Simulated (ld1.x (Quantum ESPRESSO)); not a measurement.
# Probing ld1.x with odd inputs (Pa, ultrasoft), part 2 of 2

A potential is built and tested first. Its input is then changed in one place at a time, on purpose and often against sense, to learn how the program reacts.

ld1.x (Quantum ESPRESSO) 7.5; PBE, scalar-relativistic. The steps go on from the part before.

### Step 4. Does it scatter like the atom?

Taken from the files of the generation run. The phase is arctan(r·u′/u) with u = r·R, unwrapped, with energies in Ry. A pole is an energy at which the radial function vanishes at the test radius. The pseudo phase is shifted by a multiple of π to meet the all-electron one at the reference energy. Levels narrower than the energy grid can be missing from the poles. The last column is the largest difference on the grid between −1 and +1 Ry.

```tsv
channel	radius (bohr)	reference (Ry)	poles AE	poles PS	window around the reference with phases within 0.05 rad (Ry)	largest difference near zero (rad)
s	3.89	-0.31	-3.34, 0.71	-3.34, 0.71, 3.88	below 2.2	0.001
p	3.89	-0.09	-1.60, 1.76	-1.60, 1.77	below 3.6	0.000
d	3.89	-0.17	0.21, 3.48	-1.03, 0.21, 3.62	-1.0 to 4.7	0.001
f	3.89	-0.17	-0.13, 2.25	-0.13, 2.25	the whole range	0.000
```

Phases (rad) along the scan:

| E (Ry) | s AE | s PS | f AE | f PS |
| --- | --- | --- | --- | --- |
| -5.00 | 1.448 | 1.448 | 1.459 | 1.459 |
| -4.48 | 1.439 | 1.439 | 1.453 | 1.453 |
| -3.96 | 1.428 | 1.428 | 1.446 | 1.446 |
| -3.44 | 1.401 | 1.401 | 1.438 | 1.438 |
| -2.92 | -1.737 | -1.737 | 1.427 | 1.427 |
| -2.40 | -1.762 | -1.762 | 1.414 | 1.414 |
| -1.88 | -1.799 | -1.799 | 1.397 | 1.397 |
| -1.36 | -1.869 | -1.869 | 1.371 | 1.371 |
| -0.84 | -2.061 | -2.061 | 1.327 | 1.327 |
| -0.32 | -3.442 | -3.442 | 1.150 | 1.150 |
| 0.20 | -4.535 | -4.535 | -1.900 | -1.899 |
| 0.72 | -4.714 | -4.714 | -2.367 | -2.367 |
| 1.24 | -4.809 | -4.811 | -4.162 | -4.162 |
| 1.76 | -4.917 | -4.924 | -4.589 | -4.589 |
| 2.28 | -5.189 | -5.254 | -4.719 | -4.719 |
| 2.80 | -6.841 | -7.184 | -4.813 | -4.813 |
| 3.32 | -7.587 | -7.686 | -4.960 | -4.959 |
| 3.84 | -7.732 | -7.840 | -5.763 | -5.753 |
| 4.36 | -7.797 | -9.962 | -7.512 | -7.509 |
| 4.88 | -7.838 | -10.902 | -7.723 | -7.722 |

### Step 5. Plane-wave convergence, by spherical Bessel functions

This step uses the generator's waves and projectors in a separate script. Basis: spherical Bessel functions vanishing at 20 bohr, q² up to the cutoff; potential fixed at the reference.

All-electron valence levels (Ry): 6s -3.3570, 7s -0.3059, 6p -1.6463, 7p -0.0856, 6d -0.1739, 5f -0.1726. The lowest levels of each channel (Ry) by cutoff; the last column sums, over occupied levels, occupation times the distance from the level at 400 Ry. A positive value at high cutoff is not a bound level.

| cutoff (Ry) | s #1 | s #2 | p #1 | p #2 | d #1 | d #2 | f #1 | Σ f·Δε (mRy) |
| --- | --- | --- | --- | --- | --- | --- | --- | --- |
| 8 | -3.3388 | -0.3052 | -1.6399 | -0.0776 | -0.1738 | 0.0474 | 0.0920 | 605.1 |
| 15 | -3.3566 | -0.3058 | -1.6461 | -0.0852 | -0.3646 | -0.1738 | 0.0916 | 530.7 |
| 25 | -3.3569 | -0.3058 | -1.6462 | -0.0855 | -1.0091 | -0.1739 | -0.0258 | 294.2 |
| 40 | -3.3570 | -0.3059 | -1.6463 | -0.0855 | -1.0211 | -0.1739 | -0.1705 | 4.6 |
| 55 | -3.3570 | -0.3059 | -1.6463 | -0.0855 | -1.0214 | -0.1739 | -0.1720 | 1.5 |
| 60 | -3.3570 | -0.3059 | -1.6463 | -0.0855 | -1.0215 | -0.1739 | -0.1723 | 0.9 |
| 80 | -3.3570 | -0.3059 | -1.6463 | -0.0855 | -1.0216 | -0.1739 | -0.1726 | 0.2 |
| 400 | -3.3570 | -0.3059 | -1.6463 | -0.0855 | -1.0217 | -0.1739 | -0.1727 | 0.0 |

The sum stays within 10 mRy from 40 Ry and within 1 mRy from 60 Ry. The sum leaves out empty levels, which can need more. Ghost test: ghost state, bound below the all-electron valence or empty levels of the same l: d at -13.9 eV.

### Step 6. Odd change: threshold tr2=1e-20

Pa.in reads:

```
 &input
   title='Pa', zed=91., rel=1, dft='PBE', iswitch=3, tr2=1e-20,
   config='[Rn] 5f2 6d1 7s2 7p0',
   nld=4, rlderiv=3.90, eminld=-5.0, emaxld=5.0, deld=0.02
 /
 &inputp
   pseudotype=3, tm=.true., lloc=-1, rcloc=2.20,
   nlcc=.true., new_core_ps=.true., rcore=1.35,
   which_augfun='PSQ', rmatch_augfun=1.40,
   file_pseudopw='Pa.UPF', file_wfcaegen='ae.wfc', file_wfcncgen='nc.wfc', file_beta='beta', file_chi='chi', file_wfcusgen='us.wfc'
 /
8
6S  1  0   2.00   0.00  1.90  2.00  0.0
7S  2  0   2.00   0.00  1.90  2.00  0.0
6P  2  1   6.00   0.00  2.40  2.75  0.0
7P  3  1   0.00   0.00  2.40  2.75  0.0
6D  3  2   1.00   0.00  2.80  3.60  0.0
6D  3  2   0.00   0.25  2.80  3.60  0.0
5F  4  3   2.00   0.00  1.55  1.80  0.0
5F  4  3   0.00   0.75  1.55  1.80  0.0
 &test
   configts(1)='5f2 6s2 6p6 6d1 7s2 7p0'
 /
```

On the command line:

```console
$ ld1.x < Pa.in > Pa.out
```

What the program wrote to Pa.out (without the banner and most projector matrices):

```text
[... the first 102 lines are left out ...]
     Computing the partial wave expansion
     R is outside the sphere for l=    0 j= 0.00
     R is outside the sphere for l=    0 j= 0.00
     R is outside the sphere for l=    1 j= 0.00
     R is outside the sphere for l=    1 j= 0.00
     R is outside the sphere for l=    2 j= 0.00
     R is outside the sphere for l=    2 j= 0.00
     R is outside the sphere for l=    3 j= 0.00
     R is outside the sphere for l=    3 j= 0.00

     ---------------------- Testing the pseudopotential ----------------------

     Pa
     scalar relativistic calculation

     atomic number is 91.00   valence charge is 13.00
     dft =PBE   lsd =0 sic =0 latt =0  beta=0.20 tr2=1.0E-20
     mesh =1291 r(mesh) = 100.90107 xmin = -7.00 dx = 0.01250

     n l     nl             e AE (Ry)        e PS (Ry)    De AE-PS (Ry)
     4 3     5F   1( 2.00)       -0.17264       -0.17260       -0.00004
     1 0     6S   1( 2.00)       -3.35697       -3.35693       -0.00004
     2 1     6P   1( 6.00)       -1.64627       -1.64623       -0.00004
     3 2     6D   1( 1.00)       -0.17386       -0.17385       -0.00001
     2 0     7S   1( 2.00)       -0.30586       -0.30585       -0.00001
     3 1     7P   1( 0.00)       -0.08557       -0.08557       -0.00000

     eps = 1.8E-21  iter = 23

     Etot =  -54411.832576 Ry,  -27205.916288 Ha, -740310.696290 eV
     Etotps =  -134.603417 Ry,     -67.301709 Ha,   -1831.372787 eV

     Ekin =      29.565604 Ry,      14.782802 Ha,     402.260540 eV
     Encl =    -180.259457 Ry,     -90.129728 Ha,   -2452.554850 eV
     Ehrt =      71.783219 Ry,      35.891610 Ha,     976.660454 eV
     Ecxc =     -62.278598 Ry,     -31.139299 Ha,    -847.343494 eV
     (Ecc =     -47.360555 Ry,     -23.680277 Ha,    -644.373174 eV)
     Epseu=       6.585814 Ry,       3.292907 Ha,      89.604563 eV

     ---------------------- End of pseudopotential test ----------------------
```

It took 2 s on 1 thread, shared host.

The program runs through. The occupied levels of its test differ from the all-electron ones by at most 0.00004 Ry, against 0.00004 Ry before the change. Its log warns, though: "warning: convergence not achieved". Levels of the reference alone can't show what the change does to scattering or transferability.

### Step 7. Odd change: core typed as [Kr] in place of [Rn]

Pa.in reads:

```
 &input
   title='Pa', zed=91., rel=1, dft='PBE', iswitch=3,
   config='[Kr] 5f2 6d1 7s2 7p0',
   nld=4, rlderiv=3.90, eminld=-5.0, emaxld=5.0, deld=0.02
 /
 &inputp
   pseudotype=3, tm=.true., lloc=-1, rcloc=2.20,
   nlcc=.true., new_core_ps=.true., rcore=1.35,
   which_augfun='PSQ', rmatch_augfun=1.40,
   file_pseudopw='Pa.UPF', file_wfcaegen='ae.wfc', file_wfcncgen='nc.wfc', file_beta='beta', file_chi='chi', file_wfcusgen='us.wfc'
 /
8
6S  1  0   2.00   0.00  1.90  2.00  0.0
7S  2  0   2.00   0.00  1.90  2.00  0.0
6P  2  1   6.00   0.00  2.40  2.75  0.0
7P  3  1   0.00   0.00  2.40  2.75  0.0
6D  3  2   1.00   0.00  2.80  3.60  0.0
6D  3  2   0.00   0.25  2.80  3.60  0.0
5F  4  3   2.00   0.00  1.55  1.80  0.0
5F  4  3   0.00   0.75  1.55  1.80  0.0
 &test
   configts(1)='5f2 6s2 6p6 6d1 7s2 7p0'
 /
```

On the command line:

```console
$ ld1.x < Pa.in > Pa.out
```

The output, Pa.out (without the banner and most projector matrices):

```text
     Program LD1 v.7.5

 %%%%%%%%%%%%%%%%%%%%%%%%%%%%%%%%%%%%%%%%%%%%%%%%%%%%%%%%%%%%%%%%%%%%%%%%%%%%%%
     Error in routine ld1_setup (1):
     all electron wfc corresponding to pseudo-state 6S not found
 %%%%%%%%%%%%%%%%%%%%%%%%%%%%%%%%%%%%%%%%%%%%%%%%%%%%%%%%%%%%%%%%%%%%%%%%%%%%%%

     stopping ...
```

Wall time 0.01 s (1 thread, shared host).

The program refuses the input: "ld1_setup: all electron wfc corresponding to pseudo-state 6S not found".

### Step 8. Results

This closing draws on all 2 parts.

The unchanged input:

| quantity | value |
| --- | --- |
| cutoffs for 10 and 1 mRy, occupied levels | 40 Ry and 60 Ry |
| bound ghosts | d at -13.90 eV |
| largest test error (AE − PS) | -19 meV, for 5f2 6s2 6p6 6d0 7s0 7p0 (4 tests unsolved) |
| largest phase difference near zero energy, channels read | 0.001 rad |
| lowest eigenvalue of the overlap (Bessel basis) | 0.014 (p) |
| density cutoff estimated by the generator | 293 Ry |

| odd change | end |
| --- | --- |
| threshold tr2=1e-20 | ran through |
| core typed as [Kr] in place of [Rn] | refused |

The unchanged input by itself. It has a bound ghost (d), a state that the atom doesn't have, and that rules the file out. By total energies transferability is good where solved: the largest error is 19 meV on 36.3 eV, for 5f2 6s2 6p6 6d0 7s0 7p0. Atomic tests can pass in spite of a ghost, since they solve only for the levels asked. The test run broke off, so later configurations gave nothing; the verdict rests on few tests. By its cutoff, 40 Ry for the looser tolerance, it is of middling hardness. The slowest occupied level is 5f: taken alone it needs 45 Ry to come within 1 mRy, against 15 Ry for 6s.

1 of the 2 changed inputs ran to the end; their files were not put through the further tests.
